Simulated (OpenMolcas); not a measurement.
# TiF4 (SMILES [F][Ti]([F])([F])[F]), step by step

We compute a single-point energy (HF/ANO-RCC-MB), then the excited states (CASSCF(4,7)/ANO-RCC-VDZ), then the excited states (CASPT2(4,7)/ANO-RCC-VDZ) of TiF4. 

The calculation is run with OpenMolcas 26.06.

**1. The structure to begin with**

TiF4: 5 atoms, total charge 0, spin state singlet. As SMILES, `[F][Ti]([F])([F])[F]`. Geometry: a GFN2-xTB relaxation, a rough one for these elements and not checked as a minimum.

Bond lengths: F1–Ti2 1.692 Å, Ti2–F3 1.692 Å, Ti2–F4 1.692 Å, Ti2–F5 1.692 Å. Angles: F1–Ti2–F3 109.5°, F1–Ti2–F4 109.4°, F1–Ti2–F5 109.5°, F3–Ti2–F4 109.5°, F3–Ti2–F5 109.6°, F4–Ti2–F5 109.4°.

**2. The energy at HF/ANO-RCC-MB (DKH2) (run 1)**

Input file step1.input:

```
* F4Ti Hartree-Fock

&GATEWAY
 Coord
 5
 bohr
 F      0.32079991    -1.39165101     2.86155558
 Ti    -0.00028346     0.00141729     0.00060471
 F     -2.29983449     2.21936995     0.14726636
 F     -0.78389619    -2.20680327    -2.17567948
 F      2.76319533     1.37768593    -0.83374717
 Basis
 ANO-RCC-MB
 Group
 NoSym

&SEWARD

&SCF
 PrOrbitals
 0
```

Launch:

```sh
$ export MOLCAS_MEM=1860
$ pymolcas step1.input > step1.log
```

The program printed:

```text
--- Start Module: gateway ---
[...]
--- Stop Module: gateway /rc=_RC_ALL_IS_WELL_ ---
--- Start Module: seward ---
[...]
      Basis functions           38
--- Stop Module: seward /rc=_RC_ALL_IS_WELL_ ---
[...]
--- Start Module: scf ---
[...]
       Convergence after  10 Iterations
[...]
::    Total SCF energy                              -1251.0908389757
[...]
      Total spin, S                                     0.0000000000
[...]
      Total electronic charge=   58.000000
      Total            charge=   -0.000000
[...]
      Dipole Moment (debye):
      Origin of the operator (angstrom)=   -0.0000    0.0002    0.0001
                   X= -1.4662E-03               Y=  8.3290E-03               Z=  3.1631E-03           Total=  9.0293E-03
      Quadrupole Moment (debye*angstrom):
[...]
--- Stop Module: scf /rc=_RC_ALL_IS_WELL_ ---
[...]
```

It took 3.9 s on 1 thread of AMD EPYC 9R45 (Zen 5), shared host; peak memory 0.42 GiB.

**3. The excited states at CASSCF(4,7)/ANO-RCC-VDZ (DKH2, RICD fitting, 3 states averaged) (run 2)**

Input file step2.inp:

```
&GATEWAY
 COORD
 5
 bohr
 F      0.32079991    -1.39165101     2.86155558
 Ti    -0.00028346     0.00141729     0.00060471
 F     -2.29983449     2.21936995     0.14726636
 F     -0.78389619    -2.20680327    -2.17567948
 F      2.76319533     1.37768593    -0.83374717
 BASIS=ANO-RCC-MB
 GROUP=NoSym

&SEWARD

&RASSCF
 FILEORB=$CurrDir/step1.ScfOrb
 ALTER=2
 1 18 28
 1 19 29
 SPIN=1
 NACTEL=4 0 0
 INACTIVE=27
 RAS2=7
 CIROOT=3 3 1
 ORBLISTING=Nothing
>>> COPY $Project.RunFile RUNFIL1
>>> COPY $Project.RasOrb INPORB

&GATEWAY
 COORD
 5
 bohr
 F      0.32079991    -1.39165101     2.86155558
 Ti    -0.00028346     0.00141729     0.00060471
 F     -2.29983449     2.21936995     0.14726636
 F     -0.78389619    -2.20680327    -2.17567948
 F      2.76319533     1.37768593    -0.83374717
 BASIS=ANO-RCC-VDZ
 GROUP=NoSym
 RICD

&SEWARD
>>> COPY $Project.RunFile RUNFIL2

&EXPBAS

&RASSCF
 FILEORB=$Project.ExpOrb
 SPIN=1
 NACTEL=4 0 0
 INACTIVE=27
 RAS2=7
 CIROOT=3 3 1
 ORBLISTING=Nothing
```

Launch:

```sh
$ export MOLCAS_MEM=1860
$ pymolcas step2.inp > step2.log
```

The program printed:

```text
--- Start Module: gateway ---
[...]
--- Stop Module: gateway /rc=_RC_ALL_IS_WELL_ ---
[...]
      Basis functions           38
[...]
      Number of active orbitals                  7
[...]
      Spin quantum number                      0.0
[...]
      Active orbitals                            7
[...]
      Number of CSFs                           196
[...]
      Number of root(s) required                 3
[...]
      Convergence after 97 iterations
[...]
      printout of CI-coefficients larger than  0.05 for root  1
      energy=   -1251.080285
      conf/sym  1111111     Coeff  Weight
             1  2200000  -0.96172 0.92491
             9  2u000d0   0.24833 0.06167
            44  2000020   0.09299 0.00865
[...]
      Natural orbitals and occupation numbers for root  1
      sym 1:   1.992079   1.969630   0.002327   0.000070   0.002008   0.030960   0.002926
      Natural orbitals and occupation numbers for root  2
      sym 1:   1.991998   0.999334   0.002349   1.000756   0.001495   0.000074   0.003993
      Natural orbitals and occupation numbers for root  3
      sym 1:   1.993626   0.996235   1.003864   0.000049   0.002090   0.000196   0.003939
      ************************************************************************************************************************
      *                                                    Final results                                                     *
[...]
::    RASSCF root number  1 Total energy:  -1251.08028537
::    RASSCF root number  2 Total energy:  -1250.84783606
::    RASSCF root number  3 Total energy:  -1250.84558888
[...]
      Basis functions           63
[...]
      Convergence after 43 iterations
[...]
      Natural orbitals and occupation numbers for root  1
      sym 1:   1.988022   1.952618   0.003207   0.000074   0.004608   0.048112   0.003360
      Natural orbitals and occupation numbers for root  2
      sym 1:   1.988061   0.997987   0.003032   1.002193   0.005373   0.000072   0.003282
      Natural orbitals and occupation numbers for root  3
      sym 1:   1.990400   1.000337   0.999655   0.000051   0.006194   0.000055   0.003307
      ************************************************************************************************************************
      *                                                    Final results                                                     *
[...]
::    RASSCF root number  1 Total energy:  -1251.16748710
::    RASSCF root number  2 Total energy:  -1250.94822032
::    RASSCF root number  3 Total energy:  -1250.94515224
[...]
      Total electronic charge=   58.000000
      Total            charge=   -0.000000
[...]
```

It took 17 s on 1 thread of AMD EPYC 9R45 (Zen 5), shared host; peak memory 0.42 GiB.

**4. The excited states at CASPT2(4,7)/ANO-RCC-VDZ (DKH2, RICD fitting, ipea shift 0.25 Eh, pt2 variant MS, 3 states averaged) (run 3)**

Input file step3.inp:

```
* F4Ti CASPT2
>>> EXPORT MOLCAS_PRINT=2
&gateway
coord
5
bohr
F      0.32079991    -1.39165101     2.86155558
Ti    -0.00028346     0.00141729     0.00060471
F     -2.29983449     2.21936995     0.14726636
F     -0.78389619    -2.20680327    -2.17567948
F      2.76319533     1.37768593    -0.83374717
basis=ANO-RCC-VDZ
group=NoSym
ricd
&seward
&rasscf
fileorb=$CurrDir/step2.RasOrb
spin=1
nactel=4 0 0
inactive=27
ras2=7
ciroot=3 3 1
orblisting=Nothing
&caspt2
multistate=all
imaginary=0.2
&rassi
nrofjobiphs=1 all
iphnames
JOBMIX
ejob
```

Launch:

```sh
$ export MOLCAS_MEM=1860
$ pymolcas step3.inp > step3.log
```

The program printed:

```text
--- Start Module: gateway ---
[...]
--- Stop Module: gateway /rc=_RC_ALL_IS_WELL_ ---
[...]
      Basis functions           63
[...]
      Number of active orbitals                  7
[...]
      Spin quantum number                      0.0
[...]
      Active orbitals                            7
[...]
      Number of CSFs                           196
[...]
      Number of root(s) required                 3
[...]
      Convergence after  4 iterations
[...]
      printout of CI-coefficients larger than  0.05 for root  1
      energy=   -1251.167488
      conf/sym  1111111     Coeff  Weight
             1  2200000  -0.94953 0.90161
             9  2u000d0   0.27929 0.07800
            44  2000020   0.11675 0.01363
[...]
      Natural orbitals and occupation numbers for root  1
      sym 1:   1.988022   1.952620   0.003207   0.000074   0.004608   0.048109   0.003360
      Natural orbitals and occupation numbers for root  2
      sym 1:   1.988061   0.998001   0.003032   1.002179   0.005373   0.000072   0.003282
      Natural orbitals and occupation numbers for root  3
      sym 1:   1.990400   1.000332   0.999661   0.000051   0.006194   0.000055   0.003307
      ************************************************************************************************************************
      *                                                    Final results                                                     *
[...]
::    RASSCF root number  1 Total energy:  -1251.16748841
::    RASSCF root number  2 Total energy:  -1250.94821985
[...]
      Total electronic charge=   58.000000
      Total            charge=   -0.000000
[...]
      Dipole Moment (debye):
      Origin of the operator (angstrom)=   -0.0000    0.0002    0.0001
                   X=  5.3959E+00               Y=  2.6399E+00               Z= -1.7036E+00           Total=  6.2440E+00
      Quadrupole Moment (debye*angstrom):
[...]
--- Start Module: caspt2 ---
[...]
::    MS-CASPT2 Root  3     Total energy:  -1251.60869631
[...]
--- Stop Module: caspt2 /rc=_RC_ALL_IS_WELL_ ---
[...]
--- Start Module: rassi ---
[...]
::    RASSI State    1     Total energy:   -1251.89866370846585
::    RASSI State    2     Total energy:   -1251.60898987033443
::    RASSI State    3     Total energy:   -1251.60869630750540
[...]
  SPIN-FREE ENERGIES:
  (Shifted by EMIN (a.u.) =      -1251.8986637085)
 SF State       Relative EMIN(au)   Rel lowest level(eV)    D:o, cm**(-1)
     1             0.0000000000        0.0000000000              0.0000
     2             0.2896738381        7.8824266947          63576.0588
     3             0.2899674010        7.8904149463          63640.4884
[...]
```

Run time: 7.2 s. Hardware: 1 thread of AMD EPYC 9R45 (Zen 5), shared host; peak memory 0.16 GiB.

**5. Outcome**

```
                           quantity                                                                value
 run 1, HF/ANO-RCC-MB: total energy                                                       -1251.09084 Eh
run 1, HF/ANO-RCC-MB: dipole moment                                                               0.01 D
  run 1, HF/ANO-RCC-MB: HOMO energy                                                            -17.39 eV
  run 1, HF/ANO-RCC-MB: LUMO energy                                                              1.17 eV
run 1, HF/ANO-RCC-MB: HOMO–LUMO gap                                                             18.56 eV
     run 2, CASSCF(4,7)/ANO-RCC-VDZ  no result (a known fault or a wrong state: its values are left out)
     run 3, CASPT2(4,7)/ANO-RCC-VDZ  no result (a known fault or a wrong state: its values are left out)
```

2 of the 3 runs ended normally but are set aside, since settings or state are in doubt.
